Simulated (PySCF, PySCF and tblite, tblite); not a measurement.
# 1,2‐dimethoxybenzene (C8H10O2): conformers and averaged spectra, part 2 of 3

PySCF and tblite. Atoms count from 0. The steps go on from the part before.

## Step 9: Shieldings, conformer 2: WP04/pcSseg-1 in chloroform

What the job is given:

```
{"job": {"xc": "WP04", "basis": "pcSseg-1", "solvent": "chloroform", "kind": "nmr", "pop": false}, "charge": 0, "multiplicity": 1}
C     -1.130231    -2.479257    -0.238478
O     -1.490425    -1.305351    -0.930227
C     -1.015738    -0.126173    -0.459937
C     -1.928995     0.859290    -0.097263
C     -1.501842     2.109766     0.351101
C     -0.140068     2.370666     0.450307
C      0.791981     1.395812     0.087168
C      0.368696     0.148789    -0.378942
O      1.201170    -0.835347    -0.785144
C      2.582436    -0.627293    -0.700971
H     -0.084910    -2.766747    -0.430357
H     -1.798131    -3.274520    -0.598512
H     -1.275983    -2.361695     0.850581
H     -2.990012     0.614045    -0.183933
H     -2.234744     2.870244     0.628525
H      0.213063     3.340900     0.807184
H      1.856674     1.620752     0.157292
H      2.910640     0.215306    -1.334922
H      3.061486    -1.546732    -1.060518
H      2.907633    -0.437087     0.337985
```

The log of the run:

```text
coarse grid: 17064 points
cycle   1  E = -471.5655647819  dE =  1.489e+00  |g| = 1.098e+00  |ddm| = 4.351e+00
cycle   2  E = -471.2656933856  dE =  2.999e-01  |g| = 1.680e+00  |ddm| = 2.503e+00
cycle   3  E = -471.7751407452  dE = -5.094e-01  |g| = 2.512e-01  |ddm| = 1.762e+00
cycle   4  E = -471.7878912749  dE = -1.275e-02  |g| = 6.080e-02  |ddm| = 2.407e-01
cycle   5  E = -471.7886005863  dE = -7.093e-04  |g| = 2.878e-02  |ddm| = 6.827e-02
cycle   6  E = -471.7887847757  dE = -1.842e-04  |g| = 9.100e-03  |ddm| = 3.418e-02
cycle   7  E = -471.7888052498  dE = -2.047e-05  |g| = 2.106e-03  |ddm| = 9.798e-03
cycle   8  E = -471.7888063294  dE = -1.080e-06  |g| = 4.670e-04  |ddm| = 1.939e-03
final grid: 165800 points
cycle   9  E = -471.9081273884  dE = -7.776e-05  |g| = 1.225e-02  |ddm| = 6.590e-02
cycle  10  E = -471.9080866550  dE =  4.073e-05  |g| = 1.922e-02  |ddm| = 2.148e-02
cycle  11  E = -471.9081573416  dE = -7.069e-05  |g| = 2.672e-03  |ddm| = 1.470e-02
cycle  12  E = -471.9081589556  dE = -1.614e-06  |g| = 3.657e-04  |ddm| = 2.795e-03
cycle  13  E = -471.9081589695  dE = -1.386e-08  |g| = 2.746e-04  |ddm| = 5.345e-04
cycle  14  E = -471.9081589883  dE = -1.879e-08  |g| = 4.179e-05  |ddm| = 2.588e-04
cycle  15  E = -471.9081589886  dE = -3.467e-10  |g| = 1.640e-05  |ddm| = 4.720e-05
converged SCF energy = -471.9081589886

GIAO shielding tensors (ppm)
atom      isotropic    diamagn.    paramagn.     s11        s22        s33       span
  0 C      111.734     245.810    -134.076     80.765     86.479    167.957     87.192
  1 O      247.210     400.699    -153.489    178.218    249.955    313.456    135.238
  2 C       17.396     256.504    -239.109    -51.091      2.087    101.191    152.283
  3 C       44.162     254.734    -210.572    -48.389     34.069    146.805    195.194
  4 C       47.050     255.964    -208.914    -57.667     37.399    161.418    219.085
  5 C       43.027     255.266    -212.240    -65.052     32.616    161.516    226.569
  6 C       56.666     260.164    -203.498    -34.586     40.693    163.890    198.476
  7 C       12.920     257.424    -244.505    -53.530     -5.568     97.857    151.388
  8 O      224.565     402.948    -178.384    140.844    243.159    289.692    148.848
  9 C      116.778     244.757    -127.979     88.718     97.832    163.784     75.067
 10 H       27.002      31.786      -4.784     21.324     28.435     31.247      9.923
 11 H       27.828      27.616       0.212     23.995     25.787     33.701      9.706
 12 H       28.518      31.087      -2.569     25.150     26.516     33.887      8.736
 13 H       24.633      31.499      -6.866     21.065     24.273     28.562      7.497
 14 H       24.757      29.614      -4.857     21.350     25.854     27.066      5.716
 15 H       24.605      30.275      -5.669     21.218     25.316     27.283      6.066
 16 H       24.942      33.965      -9.023     20.608     24.386     29.832      9.225
 17 H       27.912      28.868      -0.957     24.264     25.677     33.794      9.530
 18 H       27.550      27.813      -0.263     23.173     26.265     33.211     10.038
 19 H       27.983      30.425      -2.442     24.579     25.683     33.686      9.106
```

Run time: 40 s. Hardware: 1 thread of Arm Neoverse V1, shared host; peak memory 1.2 GiB.

Key values: HOMO -7.49 eV, LUMO -2.20 eV; dipole 2.96 D.

## Step 10: Single-point energy, conformer 2: B3LYP/def2-SVPD in chloroform

Changed since step 9:

```diff
@@ -1,2 +1,2 @@
-{"job": {"xc": "WP04", "basis": "pcSseg-1", "solvent": "chloroform", "kind": "nmr", "pop": false}, "charge": 0, "multiplicity": 1}
+{"job": {"xc": "B3LYP", "basis": "def2-SVPD", "solvent": "chloroform", "kind": "sp"}, "charge": 0, "multiplicity": 1}
 C     -1.130231    -2.479257    -0.238478
```

The log of the run:

```text
coarse grid: 17064 points
cycle   1  E = -460.7834091425  dE =  1.523e+00  |g| = 7.164e-01  |ddm| = 1.744e+01
cycle   2  E = -460.6690190728  dE =  1.144e-01  |g| = 1.067e+00  |ddm| = 4.463e+00
cycle   3  E = -460.8842131900  dE = -2.152e-01  |g| = 1.227e-01  |ddm| = 2.144e+00
cycle   4  E = -460.8871248095  dE = -2.912e-03  |g| = 4.174e-02  |ddm| = 5.779e-01
cycle   5  E = -460.8875350258  dE = -4.102e-04  |g| = 1.263e-02  |ddm| = 1.817e-01
cycle   6  E = -460.8875671069  dE = -3.208e-05  |g| = 5.876e-03  |ddm| = 5.032e-02
cycle   7  E = -460.8875761729  dE = -9.066e-06  |g| = 8.993e-04  |ddm| = 2.072e-02
final grid: 165800 points
cycle   8  E = -460.9861741701  dE = -6.753e-05  |g| = 5.951e-03  |ddm| = 3.440e-01
cycle   9  E = -460.9861689929  dE =  5.177e-06  |g| = 7.938e-03  |ddm| = 4.660e-02
cycle  10  E = -460.9861825163  dE = -1.352e-05  |g| = 1.282e-03  |ddm| = 2.396e-02
cycle  11  E = -460.9861828497  dE = -3.334e-07  |g| = 1.707e-04  |ddm| = 2.983e-03
cycle  12  E = -460.9861828541  dE = -4.408e-09  |g| = 9.931e-05  |ddm| = 9.312e-04
cycle  13  E = -460.9861828565  dE = -2.393e-09  |g| = 3.301e-05  |ddm| = 3.539e-04
cycle  14  E = -460.9861828567  dE = -2.726e-10  |g| = 4.738e-06  |ddm| = 1.133e-04
converged SCF energy = -460.9861828567
```

Wall time 30 s (1 thread of Arm Neoverse V1, shared host); peak memory 1.2 GiB.

In short: HOMO -6.14 eV, LUMO -0.37 eV; dipole 2.76 D.

## Step 11: Shieldings, conformer 3: WP04/pcSseg-1 in chloroform

What the job is given:

```
{"job": {"xc": "WP04", "basis": "pcSseg-1", "solvent": "chloroform", "kind": "nmr", "pop": false}, "charge": 0, "multiplicity": 1}
C     -0.379890    -2.368716    -0.746140
O      0.710051    -1.531787    -0.419204
C      0.462062    -0.195592    -0.506733
C      1.107466     0.554501    -1.489256
C      0.879616     1.924833    -1.600505
C     -0.008796     2.553098    -0.729596
C     -0.646301     1.813350     0.264583
C     -0.413115     0.444360     0.391655
O     -1.059535    -0.251132     1.367015
C     -0.233623    -0.784732     2.380614
H     -0.034576    -3.403816    -0.624800
H     -0.692584    -2.216275    -1.794427
H     -1.244313    -2.191507    -0.085346
H      1.787344     0.030778    -2.164590
H      1.390756     2.499569    -2.376072
H     -0.200359     3.624982    -0.815974
H     -1.337382     2.279243     0.970205
H      0.305555     0.019139     2.910987
H      0.500313    -1.500485     1.975768
H     -0.892690    -1.299812     3.091815
```

The log of the run:

```text
coarse grid: 17064 points
cycle   1  E = -471.5634792682  dE =  1.462e+00  |g| = 1.102e+00  |ddm| = 4.377e+00
cycle   2  E = -471.2753713012  dE =  2.881e-01  |g| = 1.665e+00  |ddm| = 2.608e+00
cycle   3  E = -471.7753762611  dE = -5.000e-01  |g| = 2.295e-01  |ddm| = 1.865e+00
cycle   4  E = -471.7860859306  dE = -1.071e-02  |g| = 5.203e-02  |ddm| = 2.253e-01
cycle   5  E = -471.7867511286  dE = -6.652e-04  |g| = 1.186e-02  |ddm| = 5.961e-02
cycle   6  E = -471.7867733200  dE = -2.219e-05  |g| = 6.517e-03  |ddm| = 1.296e-02
cycle   7  E = -471.7867835803  dE = -1.026e-05  |g| = 5.465e-04  |ddm| = 5.167e-03
cycle   8  E = -471.7867835798  dE =  5.483e-10  |g| = 5.241e-04  |ddm| = 1.014e-03
final grid: 165800 points
cycle   9  E = -471.9058610855  dE = -6.927e-05  |g| = 1.144e-02  |ddm| = 5.740e-02
cycle  10  E = -471.9058311096  dE =  2.998e-05  |g| = 1.734e-02  |ddm| = 1.973e-02
cycle  11  E = -471.9058875534  dE = -5.644e-05  |g| = 2.136e-03  |ddm| = 1.240e-02
cycle  12  E = -471.9058884716  dE = -9.182e-07  |g| = 1.921e-04  |ddm| = 2.117e-03
cycle  13  E = -471.9058884771  dE = -5.583e-09  |g| = 1.047e-04  |ddm| = 2.467e-04
cycle  14  E = -471.9058884796  dE = -2.402e-09  |g| = 4.454e-05  |ddm| = 1.284e-04
cycle  15  E = -471.9058884800  dE = -4.763e-10  |g| = 1.448e-05  |ddm| = 5.013e-05
converged SCF energy = -471.9058884800

GIAO shielding tensors (ppm)
atom      isotropic    diamagn.    paramagn.     s11        s22        s33       span
  0 C      111.772     245.715    -133.942     80.789     86.458    168.070     87.281
  1 O      246.042     402.869    -156.827    183.088    246.452    308.588    125.500
  2 C       12.276     256.894    -244.618    -61.123     -1.415     99.366    160.490
  3 C       43.019     254.456    -211.437    -51.109     32.800    147.364    198.473
  4 C       42.223     255.578    -213.355    -64.124     29.450    161.343    225.467
  5 C       42.126     255.547    -213.421    -64.259     29.306    161.330    225.589
  6 C       43.157     254.464    -211.307    -50.800     32.944    147.325    198.125
  7 C       12.265     256.799    -244.534    -61.215     -1.695     99.706    160.921
  8 O      245.611     402.771    -157.160    180.888    246.995    308.951    128.062
  9 C      112.090     245.704    -133.614     81.022     86.995    168.253     87.231
 10 H       27.847      28.243      -0.396     24.565     25.316     33.661      9.095
 11 H       28.311      29.619      -1.308     24.389     26.420     34.124      9.735
 12 H       27.371      31.695      -4.324     22.012     28.130     31.972      9.960
 13 H       24.521      32.010      -7.489     21.059     23.894     28.610      7.551
 14 H       24.521      29.417      -4.896     21.217     25.348     26.998      5.781
 15 H       24.520      29.406      -4.886     21.214     25.348     26.998      5.785
 16 H       24.526      31.974      -7.447     21.053     23.917     28.609      7.556
 17 H       28.344      29.668      -1.324     24.452     26.429     34.151      9.698
 18 H       27.287      31.688      -4.401     21.863     28.194     31.805      9.943
 19 H       27.853      28.212      -0.359     24.532     25.370     33.657      9.125
```

It took 42 s on 1 thread of Arm Neoverse V1, shared host; peak memory 1.2 GiB.

In short: HOMO -7.90 eV, LUMO -2.31 eV; dipole 0.32 D.

## Step 12: Single-point energy, conformer 3: B3LYP/def2-SVPD in chloroform

Changed since step 11:

```diff
@@ -1,2 +1,2 @@
-{"job": {"xc": "WP04", "basis": "pcSseg-1", "solvent": "chloroform", "kind": "nmr", "pop": false}, "charge": 0, "multiplicity": 1}
+{"job": {"xc": "B3LYP", "basis": "def2-SVPD", "solvent": "chloroform", "kind": "sp"}, "charge": 0, "multiplicity": 1}
 C     -0.379890    -2.368716    -0.746140
```

The log of the run:

```text
coarse grid: 17064 points
cycle   1  E = -460.7791016584  dE =  1.496e+00  |g| = 7.242e-01  |ddm| = 2.074e+01
cycle   2  E = -460.6626167091  dE =  1.165e-01  |g| = 1.079e+00  |ddm| = 5.531e+00
cycle   3  E = -460.8811582773  dE = -2.185e-01  |g| = 1.151e-01  |ddm| = 3.297e+00
cycle   4  E = -460.8837759535  dE = -2.618e-03  |g| = 3.799e-02  |ddm| = 1.042e+00
cycle   5  E = -460.8841402394  dE = -3.643e-04  |g| = 7.735e-03  |ddm| = 3.311e-01
cycle   6  E = -460.8841509290  dE = -1.069e-05  |g| = 3.776e-03  |ddm| = 3.524e-02
cycle   7  E = -460.8841544492  dE = -3.520e-06  |g| = 6.027e-04  |ddm| = 1.382e-02
final grid: 165800 points
cycle   8  E = -460.9824699897  dE = -6.041e-05  |g| = 5.718e-03  |ddm| = 3.740e-01
cycle   9  E = -460.9824658059  dE =  4.184e-06  |g| = 7.435e-03  |ddm| = 5.926e-02
cycle  10  E = -460.9824778522  dE = -1.205e-05  |g| = 1.107e-03  |ddm| = 3.953e-02
cycle  11  E = -460.9824780927  dE = -2.405e-07  |g| = 1.375e-04  |ddm| = 2.727e-03
cycle  12  E = -460.9824780964  dE = -3.728e-09  |g| = 3.885e-05  |ddm| = 8.567e-04
cycle  13  E = -460.9824780967  dE = -2.829e-10  |g| = 1.971e-05  |ddm| = 1.910e-04
converged SCF energy = -460.9824780967
```

It took 29 s on 1 thread of Arm Neoverse V1, shared host; peak memory 1.2 GiB.

This run: HOMO -6.56 eV, LUMO -0.49 eV; dipole 0.30 D.

## Step 13: Couplings, conformer 1: B3LYP/pcSseg-1+pcJ-1

What the job is given:

```
{"job": {"xc": "B3LYP", "basis": {"default": "pcSseg-1", "H": "pcJ-1"}, "nuclei": ["H", "F", "P", "Si", "B"], "kind": "j"}, "charge": 0, "multiplicity": 1}
C     -0.562952     3.037201     0.048496
O     -0.840427     1.722114    -0.331990
C      0.084866     0.774490    -0.084313
C      1.332065     1.006931     0.488699
C      2.226071    -0.049432     0.704019
C      1.870967    -1.340274     0.348424
C      0.618270    -1.588776    -0.226678
C     -0.278594    -0.547746    -0.448997
O     -1.501954    -0.685029    -0.996134
C     -1.935111    -1.967059    -1.345437
H      0.321789     3.442739    -0.473986
H     -0.397913     3.123693     1.137119
H     -1.440074     3.636871    -0.225741
H      1.620561     2.019705     0.772491
H      3.200324     0.155076     1.152986
H      2.560304    -2.170915     0.512805
H      0.347319    -2.608479    -0.501116
H     -1.992469    -2.635648    -0.466504
H     -1.279058    -2.435852    -2.101956
H     -2.940429    -1.853985    -1.771099
```

The log of the run:

```text
coarse grid: 17064 points
cycle   1  E = -461.0429024331  dE =  1.633e+00  |g| = 7.749e-01  |ddm| = 4.079e+00
cycle   2  E = -460.9142466756  dE =  1.287e-01  |g| = 1.153e+00  |ddm| = 2.074e+00
cycle   3  E = -461.1543509778  dE = -2.401e-01  |g| = 1.608e-01  |ddm| = 1.344e+00
cycle   4  E = -461.1589582125  dE = -4.607e-03  |g| = 5.859e-02  |ddm| = 1.664e-01
cycle   5  E = -461.1596435134  dE = -6.853e-04  |g| = 2.586e-02  |ddm| = 7.466e-02
cycle   6  E = -461.1598182295  dE = -1.747e-04  |g| = 6.558e-03  |ddm| = 3.375e-02
cycle   7  E = -461.1598292502  dE = -1.102e-05  |g| = 1.311e-03  |ddm| = 7.382e-03
cycle   8  E = -461.1598296621  dE = -4.119e-07  |g| = 2.414e-04  |ddm| = 1.218e-03
final grid: 165800 points
cycle   9  E = -461.2602118082  dE = -6.091e-05  |g| = 8.018e-03  |ddm| = 4.971e-02
cycle  10  E = -461.2601984099  dE =  1.340e-05  |g| = 1.162e-02  |ddm| = 1.336e-02
cycle  11  E = -461.2602247484  dE = -2.634e-05  |g| = 2.179e-03  |ddm| = 1.034e-02
cycle  12  E = -461.2602258482  dE = -1.100e-06  |g| = 2.801e-04  |ddm| = 2.685e-03
cycle  13  E = -461.2602258566  dE = -8.405e-09  |g| = 2.166e-04  |ddm| = 4.715e-04
cycle  14  E = -461.2602258687  dE = -1.210e-08  |g| = 3.135e-05  |ddm| = 2.035e-04
cycle  15  E = -461.2602258690  dE = -2.138e-10  |g| = 8.029e-06  |ddm| = 3.582e-05
converged SCF energy = -461.2602258690

Indirect spin-spin couplings (Hz)
  i      j    bonds     total        FC       PSO       DSO        SD
 10 H   11 H    2     -9.788    -9.652     2.052    -2.188         -
 10 H   12 H    2    -12.498   -12.275     2.163    -2.387         -
 10 H   15 H    7     -0.315    -0.157     0.662    -0.820         -
 10 H   16 H    6     -0.217    -0.032     0.822    -1.007         -
 10 H   17 H    7     -0.172    -0.012     0.742    -0.901         -
 11 H   12 H    2    -12.513   -12.286     2.166    -2.393         -
 11 H   15 H    7     -0.310    -0.153     0.653    -0.810         -
 11 H   16 H    6     -0.223    -0.040     0.804    -0.987         -
 11 H   18 H    7     -0.171    -0.012     0.741    -0.901         -
 12 H   13 H    5     -0.316    -0.141     0.963    -1.139         -
 13 H   14 H    3      8.922     9.090    -0.039    -0.129         -
 13 H   15 H    4      0.971     1.267     1.419    -1.714         -
 13 H   17 H    6     -0.222    -0.039     0.806    -0.988         -
 13 H   18 H    6     -0.218    -0.033     0.819    -1.003         -
 14 H   15 H    3      8.448     8.696     0.167    -0.414         -
 14 H   16 H    4      0.968     1.264     1.419    -1.714         -
 14 H   17 H    7     -0.313    -0.156     0.655    -0.812         -
 14 H   18 H    7     -0.312    -0.155     0.660    -0.817         -
 15 H   16 H    3      8.916     9.085    -0.039    -0.130         -
 16 H   19 H    5     -0.311    -0.135     0.962    -1.138         -
 17 H   18 H    2     -9.715    -9.579     2.046    -2.182         -
 17 H   19 H    2    -12.477   -12.251     2.164    -2.390         -
 18 H   19 H    2    -12.501   -12.277     2.158    -2.382         -
```

Run time: 68 s. Hardware: 1 thread of Arm Neoverse V1, shared host; peak memory 1.4 GiB.

In short: HOMO -5.68 eV, LUMO 0.02 eV; dipole 0.10 D.

## Step 14: Couplings, conformer 2: B3LYP/pcSseg-1+pcJ-1

What the job is given:

```
{"job": {"xc": "B3LYP", "basis": {"default": "pcSseg-1", "H": "pcJ-1"}, "nuclei": ["H", "F", "P", "Si", "B"], "kind": "j"}, "charge": 0, "multiplicity": 1}
C     -1.130231    -2.479257    -0.238478
O     -1.490425    -1.305351    -0.930227
C     -1.015738    -0.126173    -0.459937
C     -1.928995     0.859290    -0.097263
C     -1.501842     2.109766     0.351101
C     -0.140068     2.370666     0.450307
C      0.791981     1.395812     0.087168
C      0.368696     0.148789    -0.378942
O      1.201170    -0.835347    -0.785144
C      2.582436    -0.627293    -0.700971
H     -0.084910    -2.766747    -0.430357
H     -1.798131    -3.274520    -0.598512
H     -1.275983    -2.361695     0.850581
H     -2.990012     0.614045    -0.183933
H     -2.234744     2.870244     0.628525
H      0.213063     3.340900     0.807184
H      1.856674     1.620752     0.157292
H      2.910640     0.215306    -1.334922
H      3.061486    -1.546732    -1.060518
H      2.907633    -0.437087     0.337985
```

The log of the run:

```text
coarse grid: 17064 points
cycle   1  E = -461.0414130122  dE =  1.601e+00  |g| = 7.774e-01  |ddm| = 4.048e+00
cycle   2  E = -460.9143621757  dE =  1.271e-01  |g| = 1.150e+00  |ddm| = 1.922e+00
cycle   3  E = -461.1533991827  dE = -2.390e-01  |g| = 1.434e-01  |ddm| = 1.259e+00
cycle   4  E = -461.1572670837  dE = -3.868e-03  |g| = 4.711e-02  |ddm| = 1.487e-01
cycle   5  E = -461.1577567988  dE = -4.897e-04  |g| = 1.583e-02  |ddm| = 5.264e-02
cycle   6  E = -461.1578097684  dE = -5.297e-05  |g| = 7.286e-03  |ddm| = 2.303e-02
cycle   7  E = -461.1578239340  dE = -1.417e-05  |g| = 1.296e-03  |ddm| = 8.313e-03
cycle   8  E = -461.1578243405  dE = -4.065e-07  |g| = 2.638e-04  |ddm| = 1.228e-03
final grid: 165800 points
cycle   9  E = -461.2588521791  dE = -5.707e-05  |g| = 7.776e-03  |ddm| = 4.170e-02
cycle  10  E = -461.2588410458  dE =  1.113e-05  |g| = 1.091e-02  |ddm| = 1.267e-02
cycle  11  E = -461.2588648412  dE = -2.380e-05  |g| = 1.881e-03  |ddm| = 8.844e-03
cycle  12  E = -461.2588656212  dE = -7.800e-07  |g| = 2.719e-04  |ddm| = 2.224e-03
cycle  13  E = -461.2588656299  dE = -8.668e-09  |g| = 2.062e-04  |ddm| = 4.446e-04
cycle  14  E = -461.2588656405  dE = -1.070e-08  |g| = 2.849e-05  |ddm| = 2.036e-04
cycle  15  E = -461.2588656407  dE = -1.733e-10  |g| = 7.639e-06  |ddm| = 3.113e-05
converged SCF energy = -461.2588656407

Indirect spin-spin couplings (Hz)
  i      j    bonds     total        FC       PSO       DSO        SD
 10 H   11 H    2    -11.613   -11.428     2.098    -2.284         -
 10 H   12 H    2     -9.462    -9.330     1.896    -2.028         -
 10 H   13 H    5     -0.232    -0.017     1.121    -1.336         -
 10 H   14 H    6     -0.185     0.007     0.865    -1.057         -
 10 H   15 H    7     -0.193    -0.018     0.747    -0.922         -
 10 H   17 H    7     -0.158    -0.042     0.693    -0.809         -
 11 H   12 H    2    -12.862   -12.642     2.087    -2.307         -
 11 H   15 H    7     -0.200    -0.018     0.828    -1.010         -
 11 H   16 H    6     -0.160     0.038     0.955    -1.152         -
 11 H   17 H    7     -0.156     0.019     0.874    -1.049         -
 11 H   19 H    7     -0.167    -0.011     0.747    -0.904         -
 12 H   15 H    7     -0.154    -0.013     0.557    -0.698         -
 12 H   17 H    7     -0.165     0.004     0.860    -1.029         -
 13 H   14 H    3      8.716     8.910     0.138    -0.332         -
 13 H   15 H    4      1.203     1.507     1.460    -1.764         -
 13 H   17 H    6     -0.199    -0.016     0.825    -1.008         -
 13 H   19 H    6     -0.204    -0.019     0.829    -1.014         -
 14 H   15 H    3      8.298     8.537     0.177    -0.416         -
 14 H   16 H    4      0.948     1.244     1.414    -1.710         -
 14 H   17 H    7     -0.294    -0.138     0.651    -0.806         -
 14 H   19 H    7     -0.300    -0.142     0.657    -0.815         -
 15 H   16 H    3      9.085     9.264    -0.064    -0.116         -
 16 H   18 H    5     -0.310    -0.138     0.951    -1.124         -
 17 H   18 H    2    -12.673   -12.449     2.148    -2.372         -
 17 H   19 H    2     -9.669    -9.529     2.051    -2.191         -
 18 H   19 H    2    -12.489   -12.267     2.147    -2.370         -
```

It took 68 s on 1 thread of Arm Neoverse V1, shared host; peak memory 1.4 GiB.

Key values: HOMO -6.00 eV, LUMO -0.20 eV; dipole 2.36 D.

(Continued in part 3 of 3.)
